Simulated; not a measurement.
# Zn16Cd: the cost of one run

Computed with an electronic-structure code (DFT PBE, scalar-relativistic, plane waves, PAW, unless a step's input says otherwise).

2 further runs of the same task are left out: 1 that didn't finish, 1 set aside as unsound or not needed.

## (1) The starting structure

Symmetry: P6_3/mmc, No. 194, hexagonal system. Conventional cell: a = 2.632 Å, b = 2.632 Å, c = 5.112 Å, α = 90.00°, β = 90.00°, γ = 120.00°. Around Zn (site symmetry -6m2) lie 12 Zn at 2.63 to 2.97 Å.

Coordinates:

```cif
data_structure
_symmetry_space_group_name_H-M 'P6_3/mmc'
_symmetry_Int_Tables_number 194
_cell_length_a 2.6323
_cell_length_b 2.6323
_cell_length_c 5.1119
_cell_angle_alpha 90.000
_cell_angle_beta 90.000
_cell_angle_gamma 120.000
_cell_volume 30.68
loop_
_atom_site_label
_atom_site_type_symbol
_atom_site_symmetry_multiplicity
_atom_site_Wyckoff_symbol
_atom_site_fract_x
_atom_site_fract_y
_atom_site_fract_z
_atom_site_occupancy
Zn1 Zn 2 c 0.33333 0.66667 0.25000 1
```

It is the result of an earlier relaxation at this level (volume 15.34 Å³/atom; gap on the mesh: none (metal)).

## (2) The defect cell, relaxed

The supercell's rows are 1 2 -1; 1 -1 -1; -2 -1 -1 in vectors of the relaxed cell. Atom 1 is the Cd that will move.

File input.yaml:

```yaml
crystal:
  lattice:
    - [0.0, 4.5592968124, -5.1118931393]
    - [3.9484668629, -2.2796484062, -5.1118931393]
    - [-3.9484668629, -2.2796484062, -5.1118931393]
  atoms:
    - { symbol: Cd, position: [0.1388888889, 0.1388888889, 0.4722222222] }
    - { symbol: Zn, position: [0.1388888889, 0.4722222222, 0.1388888889] }
    - { symbol: Zn, position: [0.8055555556, 0.4722222222, 0.4722222222] }
    - { symbol: Zn, position: [0.4722222222, 0.1388888889, 0.1388888889] }
    - { symbol: Zn, position: [0.1388888889, 0.8055555556, 0.8055555556] }
    - { symbol: Zn, position: [0.8055555556, 0.8055555556, 0.1388888889] }
    - { symbol: Zn, position: [0.4722222222, 0.4722222222, 0.8055555556] }
    - { symbol: Zn, position: [0.8055555556, 0.1388888889, 0.8055555556] }
    - { symbol: Zn, position: [0.8611111111, 0.1944444444, 0.1944444444] }
    - { symbol: Zn, position: [0.1944444444, 0.8611111111, 0.1944444444] }
    - { symbol: Zn, position: [0.8611111111, 0.5277777778, 0.8611111111] }
    - { symbol: Zn, position: [0.5277777778, 0.5277777778, 0.1944444444] }
    - { symbol: Zn, position: [0.1944444444, 0.1944444444, 0.8611111111] }
    - { symbol: Zn, position: [0.8611111111, 0.8611111111, 0.5277777778] }
    - { symbol: Zn, position: [0.5277777778, 0.8611111111, 0.8611111111] }
    - { symbol: Zn, position: [0.1944444444, 0.5277777778, 0.5277777778] }
    - { symbol: Zn, position: [0.5277777778, 0.1944444444, 0.5277777778] }
basis:
  ecutwfc: 420
  xc_grid: 2
kpoints:
  mp_grid: { grid: [4, 4, 4], shift: [0.5, 0.5, 0.5] }
hamiltonian:
  xc: pbe
scf:
  occupations: { method: gaussian, width: 0.1 }
output:
  forces: true
  stress: false
  eigenvalues: true
  write_density: true
  write_potential: true
  elf: true
  volumetric_format: npy
relax:
  adjacent_minimum: "off"
  f_tol: 0.02
  max_steps: 60
```

On the command line:

```
> dft run input.yaml --threads 4 --pin off --max-ram 8192MiB --backend cpu --events-out ev --progress --plain --runs-dir out
```

**Question.** How long does this run take on 4 threads of Intel Xeon Platinum 8488C (Sapphire Rapids), shared host, and how much memory does it need?

About 5.5 min, with a peak of 1.7 GiB.
